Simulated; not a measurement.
# AlB3P4: what a guessed cell relaxes into, part 3 of 3

Where does this trial cell of AlB3P4 go when cell and atoms are let free?

DFT PBE, scalar-relativistic, plane waves, PAW.

### Step 4. Relaxation on the finer mesh

The end of the coarse run is made exact in the group found at a tolerance of 0.06 Å and reduced to its primitive cell.

input.yaml reads:

```yaml
crystal:
  lattice:
    - [3.3502240684, 0.0, 0.0]
    - [0.0, 6.8132990036, 0.0]
    - [0.0, 0.0, 4.8364403493]
  atoms:
    - { symbol: Al, position: [0.0, 0.0, 0.9993471382] }
    - { symbol: B, position: [0.0, 0.5, 0.9938297038] }
    - { symbol: B, position: [0.5, 0.7316106245, 0.4993304055] }
    - { symbol: B, position: [0.5, 0.2683893755, 0.4993304055] }
    - { symbol: P, position: [0.0, 0.7203853377, 0.7303257382] }
    - { symbol: P, position: [0.0, 0.2796146623, 0.7303257382] }
    - { symbol: P, position: [0.5, 0.5, 0.2317007573] }
    - { symbol: P, position: [0.5, 0.0, 0.3158101135] }
basis:
  ecutwfc: 420
kpoints:
  mp_grid: { grid: [10, 6, 8] }
hamiltonian:
  xc: pbe
scf:
  occupations: { method: gaussian, width: 0.02 }
output:
  forces: true
  stress: true
  eigenvalues: true
relax:
  adjacent_minimum: "off"
  f_tol: 0.01
  max_steps: 80
  cell: { stress_tol: 0.05 }
```

Started as:

```bash
$ dft run input.yaml --threads 1 --pin off --max-ram 2560MiB --backend cpu --events-out ev --progress --plain --runs-dir out
```

Log:

```text
Warning: RAYON_NUM_THREADS=1 ignored (pool sized by the plan → 1); use --threads N
Engine: dft, x86_64-unknown-linux-gnu
Pseudopotentials: kind: paw
Pseudopotential: Al, paw, valence charge 3, recommended cutoff 420 eV (normal), Al.paw
Pseudopotential: B, paw, valence charge 3, recommended cutoff 420 eV (normal), B.paw
Pseudopotential: P, paw, valence charge 5, recommended cutoff 420 eV (normal), P.paw
Functional definition: PBE
  parameter kappa = 0.804
  parameter beta = 0.06672455060314922
  exchange = pbe_x(kappa = kappa, mu = beta*pi^2/3)
  correlation = pbe_c(beta = beta)
Crystal: 8 atoms, lattice volume = 110.397 Å³
Basis set: ecut = 420 eV, 2137 PW (Γ), exchange–correlation on 48×96×72 points (8 copies of the dense FFT grid, shifted against one another)
Bands: 24, of which v1, the nominal top of the filled ones, is band 16 counted from 1 (15 counted from 0)
Symmetry: 4 space group operations
Space group: Pmm2 (ITA 25), of the structure as read, at distance tolerance 4.8e-5 Å
k-points: 120 of 480 (time reversal used)
Non-local potential: Al, projectors of the file, l = 0: 2, l = 1: 2, l = 2: 1
Non-local potential: B, projectors of the file, l = 0: 2, l = 1: 2, l = 2: 1
Non-local potential: P, projectors of the file, l = 0: 2, l = 1: 2, l = 2: 2
PAW form: soft (Blöchl's): semilocal exchange-correlation on the pseudo side does not see the compensation charge
PAW one-centre angular grid: Al, 110 points (default); XC on 64 Gauss nodes
PAW one-centre angular grid: B, 110 points (default); XC on 64 Gauss nodes
PAW one-centre angular grid: P, 110 points (default); XC on 64 Gauss nodes
Initial density: superposition of atomic densities (neutral atoms: chi_scale 0, normalization atom), corrected by the library's trained network
Initial wavefunctions: pseudopotential atomic-orbital guess
Functional: x = pbe(κ = 0.804, μ = 0.2195149727645171), c = pbe(β = 0.06672455060314922)
SCF iter   1: F=—  HF=-4030.281452 eV  |F-HF|=—  |Δ(HF+E_count)|=         —  Δρ=2.61e-3  dr2=2.46e-2  ethr=1.77e-3  ⟨swp⟩=8.5  Hψ=18615  notcnv=0  defer=1
preconditioner: auto → none  [insulator: Δε(μ)=0.416 eV  Ē_g=9.807 eV  σ=0.020 eV  W_gap=1.00  n_scr=16 (ndim 8)  ℏωp=20.0 eV  f_vac=0.000  D(μ)=0.00/eV (n_scr^D=0)  ε∞_Penn≈5.2]
SCF iter   2: F=—  HF=-4030.276909 eV  |F-HF|=—  |Δ(HF+E_count)|=   4.54e-3  Δρ=1.14e-3  dr2=2.20e-3  ethr=7.68e-5  ⟨swp⟩=3.5  Hψ=6471  notcnv=0  defer=299
SCF iter   3: F=—  HF=-4030.276663 eV  |F-HF|=—  |Δ(HF+E_count)|=   2.46e-4  Δρ=5.22e-4  dr2=2.48e-4  ethr=6.88e-6  ⟨swp⟩=2.1  Hψ=3847  notcnv=0  defer=299
SCF iter   4: F=—  HF=-4030.276793 eV  |F-HF|=—  |Δ(HF+E_count)|=   1.30e-4  Δρ=1.79e-4  dr2=4.78e-5  ethr=7.75e-7  ⟨swp⟩=2.4  Hψ=4080  notcnv=0  defer=299
SCF iter   5: F=—  HF=-4030.276843 eV  |F-HF|=—  |Δ(HF+E_count)|=   5.00e-5  Δρ=5.23e-5  dr2=2.01e-6  ethr=1.49e-7  ⟨swp⟩=2.1  Hψ=3869  notcnv=0  defer=299
SCF iter   6: F=—  HF=-4030.276845 eV  |F-HF|=—  |Δ(HF+E_count)|=   2.07e-6  Δρ=1.19e-5  dr2=1.01e-7  ethr=6.29e-9  ⟨swp⟩=2.2  Hψ=4429  notcnv=0  defer=299
SCF iter   7: F=-4030.276845 eV  HF=-4030.276845 eV  |F-HF|=5.11e-9  |Δ(HF+E_count)|=   1.49e-7  Δρ=2.54e-6  dr2=5.27e-9  ethr=3.13e-10  ⟨swp⟩=10.9  Hψ=14107  notcnv=0
SCF 1 converged in 7 iterations: F = -4030.276845 eV  dr2 = 5.27e-9
relax step   1: F+E_penalty+E_count = -4030.27684514 eV  Δ(F+E_penalty+E_count) = +0.000e0 eV  max|allowed force component| = 7.688e-3 eV/Å  Δτ_max = 0.0000 Å  P = -0.074 GPa  Ω = 110.397 Å³  (7 SCF iters, dr2 threshold 1.00e-7 eV, accepted)
Crystal: 8 atoms, lattice volume = 110.352 Å³
Initial density: handed on by an earlier stage of this run
Initial wavefunctions: those handed on with the density
iter 1 solved again at ethr=6.93e-8 eV; its pass at ethr=3.10e-3 eV (dr2=2.22e-5 eV) is discarded
SCF iter   1: F=—  HF=-4030.276864 eV  |F-HF|=—  |Δ(HF+E_count)|=         —  Δρ=1.63e-4  dr2=2.76e-5  ethr=6.93e-8  ⟨swp⟩=3.0  Hψ=18075  notcnv=0
preconditioner: auto → none  [insulator: Δε(μ)=0.403 eV  Ē_g=9.806 eV  σ=0.020 eV  W_gap=1.00  n_scr=16 (ndim 8)  ℏωp=20.0 eV  f_vac=0.000  D(μ)=0.00/eV (n_scr^D=0)  ε∞_Penn≈5.2]
SCF iter   2: F=—  HF=-4030.276901 eV  |F-HF|=—  |Δ(HF+E_count)|=   3.71e-5  Δρ=6.79e-5  dr2=2.90e-6  ethr=6.93e-8  ⟨swp⟩=2.6  Hψ=4677  notcnv=0
SCF iter   3: F=—  HF=-4030.276901 eV  |F-HF|=—  |Δ(HF+E_count)|=   4.35e-7  Δρ=1.71e-5  dr2=2.08e-7  ethr=9.06e-9  ⟨swp⟩=2.5  Hψ=4867  notcnv=0
iter 4 did not close the SCF: its close was put off for the readings that it lacked (scf_convergence_deferred on its scf_iter line)
SCF iter   4: F=-4030.276901 eV  HF=-4030.276901 eV  |F-HF|=3.53e-8  |Δ(HF+E_count)|=   7.00e-8  Δρ=5.11e-6  dr2=5.47e-8  ethr=6.49e-10  ⟨swp⟩=2.0  Hψ=4282  notcnv=0
iter 5 did not close the SCF: its close was put off for the readings that it lacked (scf_convergence_deferred on its scf_iter line)
SCF iter   5: F=-4030.276901 eV  HF=-4030.276901 eV  |F-HF|=1.11e-9  |Δ(HF+E_count)|=   4.77e-9  Δρ=1.19e-6  dr2=2.37e-9  ethr=1.71e-10  ⟨swp⟩=2.2  Hψ=4207  notcnv=0
SCF iter   6: F=-4030.276901 eV  HF=-4030.276901 eV  |F-HF|=2.50e-11  |Δ(HF+E_count)|=  6.59e-11  Δρ=3.48e-7  dr2=1.45e-10  ethr=7.41e-12  ⟨swp⟩=2.8  Hψ=10947  notcnv=0
SCF 2 converged in 6 iterations: F = -4030.276901 eV  dr2 = 1.45e-10
relax step   2: F+E_penalty+E_count = -4030.27690129 eV  Δ(F+E_penalty+E_count) = -5.614e-5 eV  max|allowed force component| = 1.663e-2 eV/Å  Δτ_max = 0.0010 Å  P = -0.030 GPa  Ω = 110.352 Å³  energy of the carried Pulay correction = +2.444e-5 eV  (6 SCF iters, dr2 threshold 1.67e-7 eV, accepted)
Crystal: 8 atoms, lattice volume = 110.345 Å³
iter 1 solved again at ethr=1.10e-8 eV; its pass at ethr=3.10e-3 eV (dr2=3.52e-6 eV) is discarded
SCF iter   1: F=—  HF=-4030.276933 eV  |F-HF|=—  |Δ(HF+E_count)|=         —  Δρ=6.86e-5  dr2=3.87e-6  ethr=1.10e-8  ⟨swp⟩=3.0  Hψ=17968  notcnv=0
preconditioner: auto → none  [insulator: Δε(μ)=0.410 eV  Ē_g=9.807 eV  σ=0.020 eV  W_gap=1.00  n_scr=16 (ndim 8)  ℏωp=20.0 eV  f_vac=0.000  D(μ)=0.00/eV (n_scr^D=0)  ε∞_Penn≈5.2]
SCF iter   2: F=—  HF=-4030.276975 eV  |F-HF|=—  |Δ(HF+E_count)|=   4.24e-5  Δρ=3.08e-5  dr2=5.27e-7  ethr=1.10e-8  ⟨swp⟩=2.5  Hψ=4786  notcnv=0
SCF iter   3: F=—  HF=-4030.276975 eV  |F-HF|=—  |Δ(HF+E_count)|=   1.46e-7  Δρ=7.29e-6  dr2=5.20e-8  ethr=1.65e-9  ⟨swp⟩=2.2  Hψ=4816  notcnv=0
iter 4 did not close the SCF: its close was put off for the readings that it lacked (scf_convergence_deferred on its scf_iter line)
SCF iter   4: F=-4030.276975 eV  HF=-4030.276975 eV  |F-HF|=8.71e-9  |Δ(HF+E_count)|=   8.46e-9  Δρ=2.22e-6  dr2=1.23e-8  ethr=1.62e-10  ⟨swp⟩=2.1  Hψ=4095  notcnv=0
iter 5 did not close the SCF: its close was put off for the readings that it lacked (scf_convergence_deferred on its scf_iter line)
SCF iter   5: F=-4030.276975 eV  HF=-4030.276975 eV  |F-HF|=4.46e-11  |Δ(HF+E_count)|=   1.49e-9  Δρ=5.10e-7  dr2=1.97e-10  ethr=3.85e-11  ⟨swp⟩=2.1  Hψ=3953  notcnv=0
SCF iter   6: F=-4030.276975 eV  HF=-4030.276975 eV  |F-HF|=9.09e-13  |Δ(HF+E_count)|=  8.09e-11  Δρ=1.26e-7  dr2=1.86e-11  ethr=1.00e-12  ⟨swp⟩=2.3  Hψ=10706  notcnv=0
SCF 3 converged in 6 iterations: F = -4030.276975 eV  dr2 = 1.86e-11
relax step   3: F+E_penalty+E_count = -4030.27697542 eV  Δ(F+E_penalty+E_count) = -7.413e-5 eV  max|allowed force component| = 4.152e-3 eV/Å  Δτ_max = 0.0006 Å  P = -0.019 GPa  Ω = 110.345 Å³  energy of the carried Pulay correction = +2.880e-5 eV  (6 SCF iters, dr2 threshold 4.31e-8 eV, accepted)
Initial wavefunctions: pseudopotential atomic-orbital guess (no wavefunctions were taken with the density)
iter 1 solved again at ethr=3.36e-7 eV; its pass at ethr=3.10e-3 eV (dr2=1.07e-4 eV) is discarded
SCF iter   1: F=—  HF=-4030.276901 eV  |F-HF|=—  |Δ(HF+E_count)|=         —  Δρ=2.16e-6  dr2=1.06e-9  ethr=3.36e-7  ⟨swp⟩=3.7  Hψ=27135  notcnv=0
eigensolver tolerance schedule: the retry pair's looser diagonalisation over-reported the residual by 101699.32 of it (diagonalisation noise at an unbounded share of the residual, at the tolerance the schedule requests for it); recorded, not acted on — ethr = c·dr2/N_el stays at c = 1.0e-1
preconditioner: auto → none  [insulator: Δε(μ)=0.411 eV  Ē_g=9.807 eV  σ=0.020 eV  W_gap=1.00  n_scr=16 (ndim 8)  ℏωp=20.0 eV  f_vac=0.000  D(μ)=0.00/eV (n_scr^D=0)  ε∞_Penn≈5.2]
SCF iter   2: F=—  HF=-4030.276945 eV  |F-HF|=—  |Δ(HF+E_count)|=   4.34e-5  Δρ=1.04e-6  dr2=4.32e-10  ethr=3.30e-12  ⟨swp⟩=4.7  Hψ=7646  notcnv=0
SCF iter   3: F=—  HF=-4030.276945 eV  |F-HF|=—  |Δ(HF+E_count)|=  4.72e-10  Δρ=7.09e-7  dr2=1.11e-10  ethr=1.35e-12  ⟨swp⟩=2.3  Hψ=3975  notcnv=0
iter 4 did not close the SCF: its close was put off for the readings that it lacked (scf_convergence_deferred on its scf_iter line)
SCF iter   4: F=-4030.276945 eV  HF=-4030.276945 eV  |F-HF|=2.09e-11  |Δ(HF+E_count)|=  5.36e-10  Δρ=1.53e-7  dr2=4.56e-11  ethr=1.00e-12  ⟨swp⟩=2.2  Hψ=4827  notcnv=0
iter 5 did not close the SCF: its close was put off for the readings that it lacked (scf_convergence_deferred on its scf_iter line)
SCF iter   5: F=-4030.276945 eV  HF=-4030.276945 eV  |F-HF|=1.36e-12  |Δ(HF+E_count)|=  9.09e-12  Δρ=3.85e-8  dr2=1.99e-12  ethr=1.00e-12  ⟨swp⟩=1.0  Hψ=2880  notcnv=0
SCF iter   6: F=-4030.276945 eV  HF=-4030.276945 eV  |F-HF|=9.09e-13  |Δ(HF+E_count)|=    0.00e0  Δρ=1.84e-8  dr2=3.46e-13  ethr=1.00e-12  ⟨swp⟩=4.2  Hψ=11361  notcnv=0
SCF 4 converged in 6 iterations: F = -4030.276945 eV  dr2 = 3.46e-13
relax step   4: F+E_penalty+E_count = -4030.27694478 eV  Δ(F+E_penalty+E_count) = +3.064e-5 eV  max|allowed force component| = 4.147e-3 eV/Å  Δτ_max = 0.0000 Å  P = -0.019 GPa  Ω = 110.345 Å³  stress off target by 3.35e-2 GPa  SCF on the basis re-selected at this cell (its energy is not comparable with the rows above)  (6 SCF iters)
basis re-selected at this cell: Δ(F+E_penalty+E_count) = +3.064e-5 eV, ΔP = -0.000 GPa vs the last step (what re-selecting the basis moved, of the pressure what is left beyond the Pulay correction that the steps carried, after the strain that the cell walked since its last selection, with what the two solves' SCF thresholds leave and, on support functions, any second-order correction that the steps lacked; it is no measure of the basis error at this ecutwfc). This SCF's stress stands 3.35e-2 GPa from its target on what of the cell is left free (relax.cell.stress_tol is 5.00e-2 GPa) and its largest allowed force component is 4.15e-3 eV/Å (relax.f_tol is 1.00e-2 eV/Å): within both
SCF converged after 6 iterations
Free energy (F): -4030.276945 eV
Harris-Foulkes:  -4030.276945 eV  (|F-HF|=9.09e-13)
Internal energy: -4030.276945 eV  (E = F + TS)
E sigma→0 (E₀):  -4030.276945 eV
Fermi energy:    8.792693 eV
--- Per-component energies (eV) ---
  E_band       = 63.838611
  E_kinetic    = 452.416489
  E_local      = -323.284019  (includes V_loc(G=0)·N_el)
  E_nonlocal   = 180.206764
  E_hartree    = 92.738825
  E_xc         = -384.056190
  E_vxc        = -388.962588  (∫ρ·V_xc dr)
  E_paw        = -2980.841869  (= ΣΔE_a)
  E_vpaw       = -42.015687  (= ΣTr[D̂ρ^β])
  E_aug_tail   = 0.000001  (compensation charges beyond the density's cutoff)
  E_ewald      = -1067.456946
  E_smearing   = -0.000000  (= −TS)
  E_closure    = -0.000000  (closes the sum)
  Σ components = -4030.276945   (vs F -4030.276945, Δ=0.00e0)
--- Forces (eV/Å), atoms counted from 1 ---
  atom   1  Al     0.00000000     0.00000000    -0.00114735
  atom   2  B      0.00000000     0.00000000     0.00414678
  atom   3  B      0.00000000    -0.00303707     0.00404930
  atom   4  B      0.00000000     0.00303707     0.00404930
  atom   5  P      0.00000000    -0.00026627    -0.00377059
  atom   6  P      0.00000000     0.00026627    -0.00377059
  atom   7  P      0.00000000     0.00000000    -0.00373475
  atom   8  P      0.00000000     0.00000000     0.00017832
  max |Σ_I F_I| component: 4.07e-7 eV/Å
--- Stress (GPa, compression-positive) ---
       -0.033469      -0.000000       0.000000
       -0.000000      -0.003322       0.000000
        0.000000       0.000000      -0.020545
  P = ⅓ Tr σ = -0.0191 GPa (-0.191 kbar)
--- Band table (eV; the first three rows and the last of 120) ---
  k-point 0: bands = ["-6.4969", "-4.0660", "-3.7834", "-2.3739", "-0.0059", "1.6254", "2.4227", "3.1992", "3.3616", "4.1784", "4.4496", "5.8098", "6.7213", "7.8176", "8.0759", "8.5793", "8.9981", "9.3979", "11.1847", "11.2613", "11.3852", "11.4155", "11.7455", "13.8106"]
  k-point 1: bands = ["-6.4187", "-4.0290", "-3.7770", "-2.7499", "0.4587", "1.2121", "1.7795", "3.8045", "3.9809", "4.2478", "4.5891", "5.8247", "6.6225", "7.4582", "7.7957", "8.4227", "9.0030", "9.5981", "11.0178", "11.3078", "11.7343", "11.7628", "11.8477", "13.5660"]
  k-point 2: bands = ["-6.1873", "-3.9438", "-3.9334", "-3.2351", "0.5570", "0.7017", "1.7829", "4.3606", "4.4510", "5.0352", "5.1508", "5.8616", "6.3117", "6.5891", "7.2328", "8.1986", "9.0974", "9.9879", "10.7603", "11.2691", "12.0547", "12.4733", "12.5286", "12.8788"]
  k-point 119: bands = ["-3.5331", "-3.2290", "-2.9007", "-2.5164", "-0.3620", "-0.1113", "0.7245", "1.5355", "3.3662", "3.5436", "3.7969", "4.7031", "5.0995", "5.3574", "5.3918", "5.4969", "11.3830", "11.4139", "11.6909", "12.1841", "12.1996", "12.3482", "12.4211", "13.7042"]
--- Relaxed structure (3 steps of the walk, 3 accepted, 1 SCFs on fresh bases) ---
  F+E_penalty+E_count = -4030.27694478 eV   max|allowed force component| = 4.147e-3 eV/Å   (the final SCF, on the basis selected at the relaxed cell)
  cell:  # Å, volume = 110.3446 Å³
    - [3.3470712387995967, 1.52632438609645e-19, -3.4886447004746567e-34]
    - [3.1040623572165515e-19, 6.814119082889145, 6.154527823476443e-34]
    - [-5.036266724035944e-34, 4.368809688320337e-34, 4.838117771496441]
  atoms:
    - { symbol: Al, position: [3.272918790087665e-35, -4.9728212239428195e-22, 0.9991998583120417] }
    - { symbol: B, position: [9.536320324346458e-35, 0.5, 0.9937668765882239] }
    - { symbol: B, position: [0.5, 0.7315828019248342, 0.4992499907566447] }
    - { symbol: B, position: [0.5, 0.2684171980751658, 0.4992499907566447] }
    - { symbol: P, position: [2.1235151726062083e-21, 0.72036652758113, 0.7304160406093967] }
    - { symbol: P, position: [-2.1235151726063227e-21, 0.2796334724188701, 0.7304160406093967] }
    - { symbol: P, position: [0.5, 0.5, 0.23180269689393002] }
    - { symbol: P, position: [0.5, -4.9728212239431975e-22, 0.31589850567372185] }
```

Run time: 4.7 min. Hardware: 1 thread of Intel Xeon at 2.50GHz (Skylake/Cascade Lake), shared host; peak memory 0.56 GiB.

Relaxation path:

| step | energy from step 1 (eV/cell) | largest force component (eV/Å) | pressure (GPa) | volume (Å³) |
| --- | --- | --- | --- | --- |
| 1 | 0.0000 | 0.0077 | -0.07 | 110.40 |
| 2 | -0.0001 | 0.0166 | -0.03 | 110.35 |
| 3 | -0.0001 | 0.0042 | -0.02 | 110.34 |
| 4 | -0.0001 | 0.0041 | -0.02 | 110.34 |

Step 1 is the start. Step 4 repeats the geometry before it on a plane-wave basis chosen anew for that cell, so its energy need not be comparable with the rows above.

|  | before | after | change |
| --- | --- | --- | --- |
| a (Å) | 3.350 | 3.347 | -0.1 % |
| b (Å) | 6.813 | 6.814 | 0.0 % |
| c (Å) | 4.836 | 4.838 | 0.0 % |
| volume (Å³/atom) | 13.80 | 13.79 | 0.0 % |
| shortest distance (Å) | 1.969 | 1.969 | 0.0 % |
| space group (0.01 Å) | Pmm2 | Pmm2 | same |

The run keeps the 4 symmetry operations of the start, so it could not have lowered the symmetry.

### Step 5. Summary of results

This closing draws on all 3 parts. Changes of volume or cell count from the first structure of part 1.

| quantity | value |
| --- | --- |
| symmetry at the end (tolerance 0.02 Å) | space group Pmm2 (No. 25) |
| conventional cell | a = 3.347 Å, b = 6.814 Å, c = 4.838 Å, α = 90.00°, β = 90.00°, γ = 90.00° |
| volume | 13.79 Å³/atom |
| energy over the elements, black P | -0.29 eV/atom |
| gap on the mesh | 0.41 eV |

In words: The space group Pmm2 (No. 25) is kept, and the volume per atom shrinks by 7.2 % from the first guess. It lies below the elements, which doesn't yet make it stable: competing phases were not computed in this session. No finished test with a distortion of lower symmetry is shown, so the end may be a saddle point.
